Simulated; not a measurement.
# RaGaGeH (BaGaGeH-type): from the first guess to the electronic structure, part 2 of 4

Aim: bring RaGaGeH (BaGaGeH-type) to zero pressure, then compute its bands, density of states and charges. This structure was made by substitution into a known type, so it needn't be the compound's stable form.

DFT PBE, scalar-relativistic, plane waves, PAW. Earlier steps stand in the parts before.

### Step 5. Next volume: 27.056 Å³/atom, shape and atoms relaxed (PBE, 4×4×4 mesh)

Input file input.yaml:

```yaml
crystal:
  lattice:
    - [4.625315693, 0.0, 0.0]
    - [-2.3126578465, 4.0056408906, 0.0]
    - [0.0, 0.0, 5.8413479367]
  atoms:
    - { symbol: Ra, position: [0.3333333333, 0.6666666667, 0.0041658826] }
    - { symbol: Ga, position: [0.0, 0.0, 0.5586009982] }
    - { symbol: Ge, position: [0.6666666667, 0.3333333333, 0.4535083338] }
    - { symbol: H, position: [0.0, 0.0, 0.8636247854] }
basis:
  ecutwfc: 600
  ecutrho_ratio: 5
kpoints:
  mp_grid: { grid: [4, 4, 4] }
hamiltonian:
  xc: pbe
scf:
  occupations: { method: gaussian, width: 0.05 }
output:
  forces: true
  stress: true
  eigenvalues: true
relax:
  f_tol: 0.04
  max_steps: 40
  cell: { stress_tol: 0.4, fix: [volume] }
```

Command:

```console
$ dft run input.yaml --threads 2 --pin off --max-ram 3072MiB --backend cpu --events-out ev --progress --plain --runs-dir out
```

The program printed:

```text
Warning: RAYON_NUM_THREADS=2 ignored (pool sized by the plan → 2); use --threads N
Engine: dft, aarch64-unknown-linux-gnu
Pseudopotentials: kind: paw
Pseudopotential: Ra, paw, valence charge 20, recommended cutoff 540 eV (normal), Ra.paw
Pseudopotential: Ga, paw, valence charge 13, recommended cutoff 420 eV (normal), Ga.paw
Pseudopotential: Ge, paw, valence charge 14, recommended cutoff 420 eV (normal), Ge.paw
Pseudopotential: H, paw, valence charge 1, recommended cutoff 420 eV (normal), H.paw
Functional definition: PBE
  parameter kappa = 0.804
  parameter beta = 0.06672455060314922
  exchange = pbe_x(kappa = kappa, mu = beta*pi^2/3)
  correlation = pbe_c(beta = beta)
Crystal: 4 atoms, lattice volume = 108.225 Å³
Basis set: ecut = 600 eV, 3611 PW (Γ), exchange–correlation on 90×90×108 points (8 copies of the dense FFT grid, shifted against one another)
Bands: 29, of which v1, the nominal top of the filled ones, is band 24 counted from 1 (23 counted from 0)
Symmetry: 6 space group operations
Space group: P3m1 (ITA 156), of the structure as read, at distance tolerance 4.8e-5 Å
k-points: 13 of 64 (time reversal used)
Non-local potential: Ra, projectors of the file, l = 0: 3, l = 1: 3, l = 2: 3, l = 3: 3
Non-local potential: Ga, projectors of the file, l = 0: 2, l = 1: 2, l = 2: 3, l = 3: 1
Non-local potential: Ge, projectors of the file, l = 0: 2, l = 1: 2, l = 2: 3, l = 3: 1
Non-local potential: H, projectors of the file, l = 0: 2, l = 1: 1
PAW form: soft (Blöchl's): semilocal exchange-correlation on the pseudo side does not see the compensation charge
PAW one-centre angular grid: Ra, 590 points (default); XC on 64 Gauss nodes
PAW one-centre angular grid: Ga, 590 points (default); XC on 64 Gauss nodes
PAW one-centre angular grid: Ge, 590 points (default); XC on 64 Gauss nodes
PAW one-centre angular grid: H, 110 points (default); XC on 64 Gauss nodes
Initial density: superposition of atomic densities (chi_scale 0.1, normalization cell, long waves kept (reshape's long-wave potential 0.01 eV rms))
Initial wavefunctions: pseudopotential atomic-orbital guess
Functional: x = pbe(κ = 0.804, μ = 0.2195149727645171), c = pbe(β = 0.06672455060314922)
SCF iter   1: F=—  HF=-23455.503091 eV  |F-HF|=—  |Δ(HF+E_count)|=         —  Δρ=5.26e-2  dr2=6.40e0  ethr=3.10e-3  ⟨swp⟩=9.0  Hψ=1976  notcnv=0
preconditioner: auto → Kerker (q_TF=auto, 2.383 Å⁻¹)  [metal: Δε(μ)=0.045 eV  Ē_g=14.178 eV  σ=0.050 eV  W_gap=0.42  n_scr=22 (ndim 8)  ℏωp=21.4 eV  f_vac=0.000  D(μ)=1.94/eV (n_scr^D=8)]
SCF iter   2: F=—  HF=-23454.130927 eV  |F-HF|=—  |Δ(HF+E_count)|=    1.37e0  Δρ=2.59e-2  dr2=2.13e0  ethr=3.10e-3  ⟨swp⟩=3.0  Hψ=822  notcnv=0  defer=10
preconditioner: auto → Resta (q_TF=auto, 2.383 Å⁻¹)  ε∞=3.3  [insulator: Δε(μ)=0.147 eV  Ē_g=12.001 eV  σ=0.050 eV  W_gap=0.75  n_scr=22 (ndim 8)  ℏωp=18.2 eV  f_vac=0.000  D(μ)=1.14/eV (n_scr^D=2)  ε∞_Penn≈3.3]
SCF iter   3: F=—  HF=-23453.495403 eV  |F-HF|=—  |Δ(HF+E_count)|=   6.36e-1  Δρ=1.20e-2  dr2=2.16e-1  ethr=3.10e-3  ⟨swp⟩=4.0  Hψ=747  notcnv=0  defer=9
SCF iter   4: F=—  HF=-23453.406812 eV  |F-HF|=—  |Δ(HF+E_count)|=   8.86e-2  Δρ=4.41e-3  dr2=2.19e-2  ethr=4.50e-4  ⟨swp⟩=3.2  Hψ=821  notcnv=0  defer=10
SCF iter   5: F=—  HF=-23453.411256 eV  |F-HF|=—  |Δ(HF+E_count)|=   4.44e-3  Δρ=1.86e-3  dr2=4.40e-3  ethr=4.56e-5  ⟨swp⟩=2.7  Hψ=670  notcnv=0  defer=10
SCF iter   6: F=—  HF=-23453.409397 eV  |F-HF|=—  |Δ(HF+E_count)|=   1.86e-3  Δρ=6.09e-4  dr2=6.20e-4  ethr=9.16e-6  ⟨swp⟩=2.0  Hψ=648  notcnv=0  defer=10
SCF iter   7: F=—  HF=-23453.409557 eV  |F-HF|=—  |Δ(HF+E_count)|=   1.59e-4  Δρ=1.73e-4  dr2=3.92e-5  ethr=1.29e-6  ⟨swp⟩=2.0  Hψ=544  notcnv=0  defer=10
SCF iter   8: F=—  HF=-23453.409643 eV  |F-HF|=—  |Δ(HF+E_count)|=   8.63e-5  Δρ=4.35e-5  dr2=2.53e-6  ethr=8.16e-8  ⟨swp⟩=2.0  Hψ=545  notcnv=0  defer=10
SCF iter   9: F=—  HF=-23453.409646 eV  |F-HF|=—  |Δ(HF+E_count)|=   3.21e-6  Δρ=1.28e-5  dr2=1.78e-7  ethr=5.27e-9  ⟨swp⟩=2.2  Hψ=674  notcnv=0  defer=10
SCF iter  10: F=-23453.409646 eV  HF=-23453.409646 eV  |F-HF|=1.52e-8  |Δ(HF+E_count)|=   9.31e-8  Δρ=4.15e-6  dr2=1.81e-8  ethr=2.08e-10  ⟨swp⟩=11.8  Hψ=2335  notcnv=0
SCF 1 converged in 10 iterations: F = -23453.409646 eV  dr2 = 1.81e-8
relax step   1: F+E_penalty+E_count = -23453.40964619 eV  Δ(F+E_penalty+E_count) = +0.000e0 eV  max|allowed force component| = 4.109e-2 eV/Å  Δτ_max = 0.0000 Å  P = -4.156 GPa  Ω = 108.225 Å³  fix = [volume]  reactions: volume -4.156 GPa  (10 SCF iters, dr2 threshold 1.00e-7 eV, accepted)
[... 12 lines left out ...]
relax step   2: F+E_penalty+E_count = -23453.41179996 eV  Δ(F+E_penalty+E_count) = -2.154e-3 eV  max|allowed force component| = 6.209e-2 eV/Å  Δτ_max = 0.0351 Å  P = -4.302 GPa  Ω = 108.225 Å³  energy of the carried Pulay correction = -5.957e-19 eV  fix = [volume]  reactions: volume -4.302 GPa  (6 SCF iters, dr2 threshold 1.06e-7 eV, accepted)
[... 9 lines left out ...]
relax step   3: F+E_penalty+E_count = -23453.41253098 eV  Δ(F+E_penalty+E_count) = -7.310e-4 eV  max|allowed force component| = 2.701e-2 eV/Å  Δτ_max = 0.0233 Å  P = -4.291 GPa  Ω = 108.225 Å³  energy of the carried Pulay correction = -1.986e-19 eV  fix = [volume]  reactions: volume -4.291 GPa  (6 SCF iters, dr2 threshold 2.41e-7 eV, accepted)
[... 9 lines left out ...]
relax step   4: F+E_penalty+E_count = -23453.41252963 eV  Δ(F+E_penalty+E_count) = +1.351e-6 eV  max|allowed force component| = 2.700e-2 eV/Å  Δτ_max = 0.0000 Å  P = -4.291 GPa  Ω = 108.225 Å³  fix = [volume]  reactions: volume -4.291 GPa  stress off target by 2.61e-2 GPa on what of the cell is left free  SCF on the basis re-selected at this cell (its energy is not comparable with the rows above)  (4 SCF iters)
basis re-selected at this cell: Δ(F+E_penalty+E_count) = +1.351e-6 eV, ΔP = +0.000 GPa vs the last step (what re-selecting the basis moved, of the pressure what is left beyond the Pulay correction that the steps carried, after the strain that the cell walked since its last selection, with what the two solves' SCF thresholds leave and, on support functions, any second-order correction that the steps lacked; it is no measure of the basis error at this ecutwfc). This SCF's stress stands 2.61e-2 GPa from its target on what of the cell is left free (relax.cell.stress_tol is 4.00e-1 GPa) and its largest allowed force component is 2.70e-2 eV/Å (relax.f_tol is 4.00e-2 eV/Å): within both
SCF converged after 4 iterations
Free energy (F): -23453.412530 eV
Harris-Foulkes:  -23453.412530 eV  (|F-HF|=2.18e-10)
Internal energy: -23453.411001 eV  (E = F + TS)
E sigma→0 (E₀):  -23453.411765 eV
Entropy (-TS):   -0.001529 eV (-0.382 meV/atom)
Fermi energy:    7.648964 eV
--- Per-component energies (eV) ---
  E_band       = -820.918114
  E_kinetic    = 559.955816
  E_local      = -7737.902783  (includes V_loc(G=0)·N_el)
  E_nonlocal   = 1327.123377
  E_hartree    = 3249.646520
  E_xc         = -749.691867
  E_vxc        = -325.762767  (∫ρ·V_xc dr)
  E_paw        = -15435.607917  (= ΣΔE_a)
  E_vpaw       = -1143.624728  (= ΣTr[D̂ρ^β])
  E_aug_tail   = 0.000254  (compensation charges beyond the density's cutoff)
  E_ewald      = -4666.934400
  E_smearing   = -0.001529  (= −TS)
  E_closure    = 0.000000  (closes the sum)
  Σ components = -23453.412530   (vs F -23453.412530, Δ=0.00e0)
--- Forces (eV/Å), atoms counted from 1 ---
  atom   1  Ra     0.00000000    -0.00000000     0.00154221
  atom   2  Ga    -0.00000000     0.00000000     0.02699563
  atom   3  Ge     0.00000000    -0.00000000    -0.01242299
  atom   4  H      0.00000000     0.00000000    -0.01612618
  max |Σ_I F_I| component: 1.13e-5 eV/Å
--- Stress (GPa, compression-positive) ---
       -4.278353      -0.000000      -0.000000
       -0.000000      -4.278353       0.000000
       -0.000000       0.000000      -4.317563
  P = ⅓ Tr σ = -4.2914 GPa (-42.914 kbar)
--- Band table (eV; the first three rows and the last of 13) ---
  k-point 0: bands = ["-56.3543", "-56.3494", "-56.3494", "-56.3411", "-56.3411", "-22.3038", "-16.0545", "-16.0545", "-16.0085", "-16.0085", "-15.9946", "-6.8874", "-6.8287", "-6.8287", "-6.8112", "-6.8112", "-4.1525", "-3.8577", "-3.8577", "-1.3117", "3.0122", "6.2843", "7.4216", "7.4216", "7.6913", "10.7840", "10.7840", "10.8013", "11.4084"]
[... 3 lines left out ...]
--- Relaxed structure (3 steps of the walk, 3 accepted, 1 SCFs on fresh bases) ---
  F+E_penalty+E_count = -23453.41252963 eV   max|allowed force component| = 2.700e-2 eV/Å   (the final SCF, on the basis selected at the relaxed cell)
  cell:  # Å, volume = 108.2247 Å³
    - [4.652514849542267, 1.0006979292489409e-18, -3.0020937877468394e-18]
    - [-2.3262574247711334, 4.029196051187938, 1.5010468938734215e-18]
    - [-3.791368096129657e-18, 2.518102836757324e-33, 5.773249143968693]
  atoms:
    - { symbol: Ra, position: [0.3333333333333332, 0.6666666666666665, 0.006195430495829403] }
    - { symbol: Ga, position: [-2.5218190364061464e-19, 3.3255640763598007e-34, 0.5568024089492518] }
    - { symbol: Ge, position: [0.6666666666666666, 0.3333333333333332, 0.45060467120490144] }
    - { symbol: H, position: [3.74742354154955e-19, -3.886502595263863e-34, 0.8662974893500173] }
```

Wall time 15 s (2 threads of Arm Neoverse V2, shared host); peak memory 0.62 GiB.

How the relaxation went:

| step | energy from step 1 (meV/atom) | largest force component (eV/Å) | pressure (GPa) | volume (Å³/atom) |
| --- | --- | --- | --- | --- |
| 1 | 0.0 | 0.041 | -4.16 | 27.056 |
| 2 | -0.5 | 0.062 | -4.30 | 27.056 |
| 3 | -0.7 | 0.027 | -4.29 | 27.056 |
| 4 | -0.7 | 0.027 | -4.29 | 27.056 |

Step 1 is the start. Step 4 repeats the geometry before it on a plane-wave basis chosen anew for the final cell, which leaves the energy as it was. The run keeps the 6 symmetry operations that it found, so it can't reach a distortion that breaks them.

In short: volume 27.056 Å³/atom, pressure -4.29 GPa, a metal on this mesh.

### Step 6. Volume 25.703 Å³/atom, shape and atoms relaxed (PBE, 4×4×4 mesh)

Input file input.yaml:

```yaml
crystal:
  lattice:
    - [4.5736434288, 0.0, 0.0]
    - [-2.2868217144, 3.9608913972, 0.0]
    - [0.0, 0.0, 5.6753785564]
  atoms:
    - { symbol: Ra, position: [0.3333333333, 0.6666666667, 0.0061954305] }
    - { symbol: Ga, position: [0.0, 0.0, 0.5568024089] }
    - { symbol: Ge, position: [0.6666666667, 0.3333333333, 0.4506046712] }
    - { symbol: H, position: [0.0, 0.0, 0.8662974894] }
basis:
  ecutwfc: 600
  ecutrho_ratio: 5
kpoints:
  mp_grid: { grid: [4, 4, 4] }
hamiltonian:
  xc: pbe
scf:
  occupations: { method: gaussian, width: 0.05 }
output:
  forces: true
  stress: true
  eigenvalues: true
relax:
  f_tol: 0.04
  max_steps: 40
  cell: { stress_tol: 0.4, fix: [volume] }
```

Command:

```console
$ dft run input.yaml --threads 2 --pin off --max-ram 3072MiB --backend cpu --events-out ev --progress --plain --runs-dir out
```

The program printed:

```text
Warning: RAYON_NUM_THREADS=2 ignored (pool sized by the plan → 2); use --threads N
[... 11 set-up lines as earlier in the session ...]
Crystal: 4 atoms, lattice volume = 102.813 Å³
Basis set: ecut = 600 eV, 3437 PW (Γ), exchange–correlation on 90×90×108 points (8 copies of the dense FFT grid, shifted against one another)
Bands: 29, of which v1, the nominal top of the filled ones, is band 24 counted from 1 (23 counted from 0)
[... 1 set-up line as earlier in the session ...]
Space group: P3m1 (ITA 156), of the structure as read, at distance tolerance 4.7e-5 Å
k-points: 13 of 64 (time reversal used)
[... 12 set-up lines as earlier in the session ...]
SCF iter   1: F=—  HF=-23455.622713 eV  |F-HF|=—  |Δ(HF+E_count)|=         —  Δρ=5.44e-2  dr2=6.28e0  ethr=3.10e-3  ⟨swp⟩=9.2  Hψ=1968  notcnv=0
preconditioner: auto → Resta (q_TF=auto, 2.403 Å⁻¹)  ε∞=3.4  [insulator: Δε(μ)=0.132 eV  Ē_g=14.314 eV  σ=0.050 eV  W_gap=0.67  n_scr=22 (ndim 8)  ℏωp=22.0 eV  f_vac=0.000  D(μ)=0.97/eV (n_scr^D=2)  ε∞_Penn≈3.4]
SCF iter   2: F=—  HF=-23453.775397 eV  |F-HF|=—  |Δ(HF+E_count)|=    1.85e0  Δρ=1.99e-2  dr2=6.60e-1  ethr=3.10e-3  ⟨swp⟩=3.5  Hψ=835  notcnv=0  defer=10
SCF iter   3: F=—  HF=-23453.554881 eV  |F-HF|=—  |Δ(HF+E_count)|=   2.21e-1  Δρ=9.83e-3  dr2=1.18e-1  ethr=1.38e-3  ⟨swp⟩=3.5  Hψ=735  notcnv=0  defer=9
SCF iter   4: F=—  HF=-23453.533716 eV  |F-HF|=—  |Δ(HF+E_count)|=   2.12e-2  Δρ=4.30e-3  dr2=1.81e-2  ethr=2.46e-4  ⟨swp⟩=3.3  Hψ=801  notcnv=0  defer=10
SCF iter   5: F=—  HF=-23453.540527 eV  |F-HF|=—  |Δ(HF+E_count)|=   6.81e-3  Δρ=1.38e-3  dr2=2.58e-3  ethr=3.78e-5  ⟨swp⟩=2.0  Hψ=656  notcnv=0  defer=10
SCF iter   6: F=—  HF=-23453.539786 eV  |F-HF|=—  |Δ(HF+E_count)|=   7.41e-4  Δρ=5.27e-4  dr2=3.47e-4  ethr=5.37e-6  ⟨swp⟩=2.0  Hψ=605  notcnv=0  defer=10
SCF iter   7: F=—  HF=-23453.539934 eV  |F-HF|=—  |Δ(HF+E_count)|=   1.48e-4  Δρ=1.57e-4  dr2=2.31e-5  ethr=7.24e-7  ⟨swp⟩=2.0  Hψ=602  notcnv=0  defer=10
SCF iter   8: F=—  HF=-23453.540031 eV  |F-HF|=—  |Δ(HF+E_count)|=   9.74e-5  Δρ=4.34e-5  dr2=2.54e-6  ethr=4.82e-8  ⟨swp⟩=2.0  Hψ=605  notcnv=0  defer=10
SCF iter   9: F=-23453.540034 eV  HF=-23453.540034 eV  |F-HF|=4.28e-8  |Δ(HF+E_count)|=   3.01e-6  Δρ=1.00e-5  dr2=9.53e-8  ethr=2.08e-10  ⟨swp⟩=10.8  Hψ=2576  notcnv=0
SCF 1 converged in 9 iterations: F = -23453.540034 eV  dr2 = 9.53e-8
relax step   1: F+E_penalty+E_count = -23453.54003403 eV  Δ(F+E_penalty+E_count) = +0.000e0 eV  max|allowed force component| = 5.798e-2 eV/Å  Δτ_max = 0.0000 Å  P = -3.184 GPa  Ω = 102.813 Å³  fix = [volume]  reactions: volume -3.184 GPa  (9 SCF iters, dr2 threshold 1.00e-7 eV, accepted)
[... 12 lines left out ...]
relax step   2: F+E_penalty+E_count = -23453.53864316 eV  Δ(F+E_penalty+E_count) = +1.391e-3 eV  max|allowed force component| = 9.341e-2 eV/Å  Δτ_max = 0.0558 Å  P = -3.264 GPa  Ω = 102.813 Å³  energy of the carried Pulay correction = -2.000e-19 eV  fix = [volume]  (6 SCF iters, dr2 threshold 2.10e-7 eV, rejected (line search))
[... 11 lines left out ...]
relax step   3: F+E_penalty+E_count = -23453.54144679 eV  Δ(F+E_penalty+E_count) = -1.413e-3 eV  max|allowed force component| = 1.184e-2 eV/Å  Δτ_max = 0.0170 Å  P = -3.249 GPa  Ω = 102.813 Å³  energy of the carried Pulay correction = -2.000e-19 eV  fix = [volume]  reactions: volume -3.249 GPa  (8 SCF iters, accepted)
[... 8 lines left out ...]
relax step   4: F+E_penalty+E_count = -23453.54144461 eV  Δ(F+E_penalty+E_count) = +2.188e-6 eV  max|allowed force component| = 1.184e-2 eV/Å  Δτ_max = 0.0000 Å  P = -3.249 GPa  Ω = 102.813 Å³  fix = [volume]  reactions: volume -3.249 GPa  stress off target by 5.54e-2 GPa on what of the cell is left free  SCF on the basis re-selected at this cell (its energy is not comparable with the rows above)  (3 SCF iters)
basis re-selected at this cell: Δ(F+E_penalty+E_count) = +2.188e-6 eV, ΔP = +0.000 GPa vs the last step (what re-selecting the basis moved, of the pressure what is left beyond the Pulay correction that the steps carried, after the strain that the cell walked since its last selection, with what the two solves' SCF thresholds leave and, on support functions, any second-order correction that the steps lacked; it is no measure of the basis error at this ecutwfc). This SCF's stress stands 5.54e-2 GPa from its target on what of the cell is left free (relax.cell.stress_tol is 4.00e-1 GPa) and its largest allowed force component is 1.18e-2 eV/Å (relax.f_tol is 4.00e-2 eV/Å): within both
SCF converged after 3 iterations
Free energy (F): -23453.541445 eV
Harris-Foulkes:  -23453.541445 eV  (|F-HF|=1.93e-8)
Internal energy: -23453.540558 eV  (E = F + TS)
E sigma→0 (E₀):  -23453.541001 eV
Entropy (-TS):   -0.000887 eV (-0.222 meV/atom)
Fermi energy:    8.186968 eV
--- Per-component energies (eV) ---
  E_band       = -793.027755
  E_kinetic    = 561.609798
  E_local      = -7603.074478  (includes V_loc(G=0)·N_el)
  E_nonlocal   = 1327.629962
  E_hartree    = 3196.004281
  E_xc         = -750.496037
  E_vxc        = -326.890610  (∫ρ·V_xc dr)
  E_paw        = -15436.007897  (= ΣΔE_a)
  E_vpaw       = -1144.311127  (= ΣTr[D̂ρ^β])
  E_aug_tail   = 0.000255  (compensation charges beyond the density's cutoff)
  E_ewald      = -4749.206441
  E_smearing   = -0.000887  (= −TS)
  E_closure    = 0.000000  (closes the sum)
  Σ components = -23453.541445   (vs F -23453.541445, Δ=0.00e0)
--- Forces (eV/Å), atoms counted from 1 ---
  atom   1  Ra     0.00000000     0.00000000    -0.00937776
  atom   2  Ga    -0.00000000     0.00000000     0.00894892
  atom   3  Ge     0.00000000    -0.00000000    -0.01142018
  atom   4  H     -0.00000000     0.00000000     0.01183843
  max |Σ_I F_I| component: 1.06e-5 eV/Å
--- Stress (GPa, compression-positive) ---
       -3.221334       0.000000       0.000000
       -0.000000      -3.221334       0.000000
        0.000000      -0.000000      -3.304460
  P = ⅓ Tr σ = -3.2490 GPa (-32.490 kbar)
--- Band table (eV; the first three rows and the last of 13) ---
  k-point 0: bands = ["-55.6511", "-55.6457", "-55.6457", "-55.6366", "-55.6366", "-21.6187", "-15.4859", "-15.4859", "-15.4409", "-15.4409", "-15.4278", "-6.3782", "-6.3122", "-6.3122", "-6.2933", "-6.2933", "-3.5209", "-3.1695", "-3.1695", "-0.9643", "3.5663", "6.8581", "7.9024", "7.9024", "8.3264", "11.3901", "11.3901", "11.5591", "12.0979"]
[... 3 lines left out ...]
--- Relaxed structure (3 steps of the walk, 2 accepted, 1 SCFs on fresh bases) ---
  F+E_penalty+E_count = -23453.54144461 eV   max|allowed force component| = 1.184e-2 eV/Å   (the final SCF, on the basis selected at the relaxed cell)
  cell:  # Å, volume = 102.8135 Å³
    - [4.585787313448145, 0.0, -8.964498860529792e-19]
    - [-2.2928936567240723, 3.971408309798485, 4.482249430264896e-19]
    - [-1.1123937708284352e-18, 0.0, 5.64535976974792]
  atoms:
    - { symbol: Ra, position: [0.3333333333333333, 0.6666666666666667, 0.009192977740239562] }
    - { symbol: Ga, position: [-1.6344902788772193e-19, -1.9449459742829665e-34, 0.5550227743060506] }
    - { symbol: Ge, position: [0.6666666666666667, 0.3333333333333333, 0.4486875996412703] }
    - { symbol: H, position: [6.421365653701861e-20, 6.483153247609886e-35, 0.8669966483124394] }
```

Run time: 14 s. Hardware: 2 threads of Arm Neoverse V2, shared host; peak memory 0.6 GiB.

Step by step:

| step | energy from step 1 (meV/atom) | largest force component (eV/Å) | pressure (GPa) | volume (Å³/atom) |
| --- | --- | --- | --- | --- |
| 1 | 0.0 | 0.058 | -3.18 | 25.703 |
| 2 | 0.3 | 0.093 | -3.26 | 25.703 |
| 3 | -0.4 | 0.012 | -3.25 | 25.703 |
| 4 | -0.4 | 0.012 | -3.25 | 25.703 |

Step 1 is the start. Step 2 was tried and not accepted. Step 4 repeats the geometry before it on a plane-wave basis chosen anew for the final cell, which leaves the energy as it was. The run keeps the 6 symmetry operations that it found, so it can't reach a distortion that breaks them.

Read off: volume 25.703 Å³/atom, pressure -3.25 GPa, metallic.

(Continued in part 3 of 4.)
